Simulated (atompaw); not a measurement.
**Pseudopotential generation for Mg: PAW (atompaw), PBEsol**

Task: generate the file, and judge it by its logarithmic derivatives, its ghosts and its cutoff.

The numbers are computed with atompaw 4.2.0.5 (PBEsol, scalar-relativistic, spin-unpolarised reference atom).

**1. The design**

The settings as typed:

- element: magnesium (Mg, Z = 12)
- type: PAW
- frozen core: [Ne]
- valence charge: 2
- reference configuration: 3s2 3p0
- partial waves: 3s (bound): rc 3.00 bohr; 3s channel at 1.6 Ry: rc 3.00 bohr; 3p (bound, empty): rc 3.00 bohr; 3p channel at 1.8 Ry: rc 3.00 bohr
- local potential: bessel scheme, radius 2.10 bohr
- core correction: smooth core density matched at 2.35 bohr
- augmentation charge: sinc compensation charge, radius 2.15 bohr; PAW radius 3.00 bohr; waves and projectors: custom rrkj vanderbiltortho

The nodes and maxima of the atom's own shells, from an earlier all-electron run, set the scale for the radii.

All-electron outer shells of the reference configuration (PBEsol, scalar-relativistic, ld1.x):

```csv
shell,level (eV),outermost node (bohr),outermost maximum (bohr)
2s,-79.59,0.18,0.55
2p,-46.55,–,0.48
3s,-4.68,0.90,2.56
3p,-1.30,0.96,3.50
```

**2. Generating the potential**

Mg.input reads:

```
Mg 12
GGA-PBESOL scalarrelativistic loggrid 1500 logderivrange -2 5 176
3 3 0 0 0 0
3 1 0
0 0 0
c
c
v
c
v
1
3.00 2.15 2.10 2.35
y
1.6
n
y
1.8
n
custom rrkj vanderbiltortho sinc
bessel
3.00
3.00
3.00
3.00
PWSCFOUT
UPFDX 0.0125d0 UPFXMIN -7.d0 UPFZMESH 12.d0
END
```

On the command line:

```bash
atompaw < Mg.input > Mg.log
```

The output, the file Mg (summary file):

```text
 Completed calculations for Mg (AE)

 Exchange-correlation type: GGA, Perdew-Burke-Ernzerhof modified (PBEsol)

 Radial integration grid is logarithmic 
 r0 =   6.5145318E-04 h =   7.8174382E-03   n =      1500 rmax =   8.0000000E+01

 Scalar relativistic calculation

 AEatom converged in  30 iterations
   nz     =  12.00
   delta  =       2.445662254145E-15

 All Electron Orbital energies:         
  n  l      occupancy      energy
  1  0      2.0000000E+00 -9.2361483E+01
  2  0      2.0000000E+00 -5.8500054E+00
  3  0      2.0000000E+00 -3.4392983E-01
  2  1      6.0000000E+00 -3.4214403E+00
  3  1      0.0000000E+00 -9.5941070E-02

 Total energy
   Total                    :     -399.68075703286763

 ---
 Completed calculations for Mg (SC)

 Exchange-correlation type: GGA, Perdew-Burke-Ernzerhof modified (PBEsol)

 Radial integration grid is logarithmic 
 r0 =   6.5145318E-04 h =   7.8174382E-03   n =      1500 rmax =   8.0000000E+01

 Scalar relativistic calculation

 SCatom converged in   3 iterations
   nz     =  12.00
   delta  =       1.236553175762E-17

 Valence Electron Orbital energies:         
  n  l      occupancy      energy
   3  0      2.0000000E+00 -3.4392984E-01
   3  1      0.0000000E+00 -9.5941070E-02

 Total energy
   Total                    :     -399.68075703494389
   Valence                  :      -32.59286131386030

 PAW parameters: 
       lmax =            1
         rc =    2.9996439433990512     
        irc =         1080
   rc_shape =    2.1599320952109320     
    rc_vloc =    2.1098509649727140     
    rc_core =    2.3539469095075205     
   Vloc: truncated form - Vps(r)=A.sin(qr)/r for r<rc
   Projector type: RRKJ pseudization + Vanderbilt ortho.
   Sinc^2 compensation charge shape zeroed at   2.1599E+00

 Number of basis functions     4
 No.   n  nodes  l      Energy         Cp coeff         Occ
  1    3    2    0   -0.3439298E+00  0.1491262E+02  0.2000000E+01
  2  999    3    0    0.1600000E+01  0.1064254E+01  0.0000000E+00
  3    3    1    1   -0.9594107E-01  0.9642814E+02  0.0000000E+00
  4  999    2    1    0.1800000E+01  0.7042209E+00  0.0000000E+00

 Eigenvalues of overlap operator (in the basis of projectors):
    1        8.82526510E-02
    2        2.31363879E-01
    3        1.14953051E+01
    4        1.32005343E+01

 Orbital leakage outside PAW augmentation regions
   orb  is_core?  %out_of_sphere
   1 0    T           0.00
   2 0    T           0.00
   3 0    F          48.71
   2 1    T           0.02
   3 1    F          76.93

 Summary of PAW energies
   Total valence energy     :    -32.59286264678445
   Smooth energy            :      1.62064950711925
   One center               :    -34.21351215390371
   Smooth kinetic           :      0.51413682076691
   Vloc energy              :      0.33699897677100
   Smooth exch-corr         :     -0.94879033020892
   One-center xc            :    -30.81008772032125

  Detected negative values for pseudo core + nhat
    which may cause trouble 
  Please try reducing rc_core and or adjusting compensation charge shape
```

Run time: 3.1 s. Hardware: 1 thread of Intel Xeon Platinum 8259CL at 2.50GHz, shared host.

Partial waves on a coarse radial grid (AE all-electron, PS pseudo):

| r (bohr) | 3p AE | 3p PS | 3s AE | 3s PS |
| --- | --- | --- | --- | --- |
| 0.115 | -0.0572 | 0.0020 | 0.0888 | 0.0488 |
| 0.231 | -0.1252 | 0.0082 | -0.0821 | 0.0977 |
| 0.346 | -0.1576 | 0.0181 | -0.2033 | 0.1454 |
| 0.462 | -0.1576 | 0.0319 | -0.2415 | 0.1923 |
| 0.577 | -0.1357 | 0.0488 | -0.2167 | 0.2373 |
| 0.692 | -0.1008 | 0.0686 | -0.1544 | 0.2805 |
| 0.808 | -0.0586 | 0.0910 | -0.0724 | 0.3219 |
| 0.923 | -0.0137 | 0.1153 | 0.0156 | 0.3606 |
| 1.038 | 0.0319 | 0.1409 | 0.1028 | 0.3967 |
| 1.154 | 0.0768 | 0.1677 | 0.1856 | 0.4302 |
| 1.269 | 0.1196 | 0.1947 | 0.2602 | 0.4606 |
| 1.385 | 0.1605 | 0.2219 | 0.3271 | 0.4882 |
| 1.500 | 0.1984 | 0.2484 | 0.3847 | 0.5126 |
| 1.615 | 0.2338 | 0.2741 | 0.4340 | 0.5338 |
| 1.731 | 0.2669 | 0.2990 | 0.4760 | 0.5522 |
| 1.846 | 0.2972 | 0.3224 | 0.5105 | 0.5674 |
| 1.962 | 0.3253 | 0.3444 | 0.5387 | 0.5797 |
| 2.077 | 0.3506 | 0.3647 | 0.5606 | 0.5891 |
| 2.192 | 0.3735 | 0.3834 | 0.5769 | 0.5958 |
| 2.308 | 0.3940 | 0.4006 | 0.5882 | 0.5999 |
| 2.423 | 0.4120 | 0.4160 | 0.5948 | 0.6015 |
| 2.538 | 0.4276 | 0.4298 | 0.5973 | 0.6007 |
| 2.654 | 0.4412 | 0.4421 | 0.5961 | 0.5975 |
| 2.769 | 0.4524 | 0.4527 | 0.5919 | 0.5923 |
| 2.885 | 0.4618 | 0.4618 | 0.5848 | 0.5848 |
| 3.000 | 0.4692 | 0.4692 | 0.5754 | 0.5754 |

**3. Scattering by logarithmic derivatives**

Taken from the files of the generation run. The phase is arctan(r·u′/u) with u = r·R, unwrapped, with energies in Ry. A pole is an energy at which the radial function vanishes at the test radius. The pseudo phase is shifted by a multiple of π to meet the all-electron one at the reference energy. Levels narrower than the energy grid can be missing from the poles. The last column is the largest difference on the grid between −1 and +1 Ry.

| channel | radius (bohr) | reference (Ry) | poles AE | poles PS | window around the reference with phases within 0.05 rad (Ry) | largest difference near zero (rad) |
| --- | --- | --- | --- | --- | --- | --- |
| s | 3.00 | -0.34 | 0.71 | 0.71, 4.88 | below 2.7 | 0.001 |
| p | 3.00 | -0.10 | 1.37 | 1.37 | below 3.2 | 0.001 |

Phases (rad) along the scan:

| E (Ry) | s AE | s PS | p AE | p PS |
| --- | --- | --- | --- | --- |
| -2.00 | 1.281 | 1.281 | 1.313 | 1.312 |
| -1.52 | 1.209 | 1.208 | 1.267 | 1.266 |
| -1.04 | 1.044 | 1.044 | 1.185 | 1.185 |
| -0.56 | 0.376 | 0.376 | 1.001 | 1.001 |
| -0.08 | -1.112 | -1.112 | 0.300 | 0.300 |
| 0.40 | -1.475 | -1.475 | -1.056 | -1.057 |
| 0.88 | -1.609 | -1.609 | -1.429 | -1.429 |
| 1.36 | -1.702 | -1.702 | -1.568 | -1.569 |
| 1.84 | -1.805 | -1.805 | -1.660 | -1.660 |
| 2.32 | -1.989 | -1.994 | -1.752 | -1.753 |
| 2.80 | -2.582 | -2.654 | -1.898 | -1.905 |
| 3.28 | -3.945 | -4.067 | -2.313 | -2.389 |
| 3.76 | -4.391 | -4.461 | -3.746 | -3.945 |
| 4.24 | -4.538 | -4.600 | -4.360 | -4.436 |
| 4.72 | -4.612 | -4.686 | -4.530 | -4.581 |

**4. Cutoff and ghost test in a Bessel basis**

This step uses the generator's waves and projectors in a separate script. Basis: spherical Bessel functions vanishing at 20 bohr, q² up to the cutoff; potential fixed at the reference.

All-electron valence levels (Ry): 3s -0.3439, 3p -0.0959. The lowest levels of each channel (Ry) by cutoff; the last column sums, over occupied levels, occupation times the distance from the level at 400 Ry. A positive value at high cutoff is not a bound level.

| cutoff (Ry) | s #1 | p #1 | d #1 | f #1 | Σ f·Δε (mRy) |
| --- | --- | --- | --- | --- | --- |
| 6 | -0.3439 | -0.0958 | 0.0551 | 0.1084 | 0.1 |
| 8 | -0.3439 | -0.0959 | 0.0551 | 0.1084 | 0.0 |
| 10 | -0.3439 | -0.0959 | 0.0551 | 0.1084 | 0.0 |
| 400 | -0.3439 | -0.0959 | 0.0551 | 0.1084 | 0.0 |

The sum stays within 10 mRy from 6 Ry or less and within 1 mRy from 6 Ry or less. The sum leaves out empty levels, which can need more. Ghost test: no level below the all-electron spectrum of its channel (s, p, d, f tested).

**5. Results**

```
                                                quantity                          value
               cutoffs for 10 and 1 mRy, occupied levels  6 Ry or less and 6 Ry or less
                                            bound ghosts                     none found
largest phase difference near zero energy, channels read                      0.001 rad
         lowest eigenvalue of the overlap (Bessel basis)                      0.699 (s)
        share of valence orbitals outside the PAW sphere               3s 49 %, 3p 77 %
                                                UPF file                    not written
```

What this shows: By its cutoff, 6 Ry or less for the looser tolerance, it is soft on the atom at that tolerance. It is free of bound ghosts as far as tested. Near zero energy the phases of the channels with partial waves agree within 0.001 rad. The pseudo core plus compensation charge is negative at some radii, so no UPF file was written.
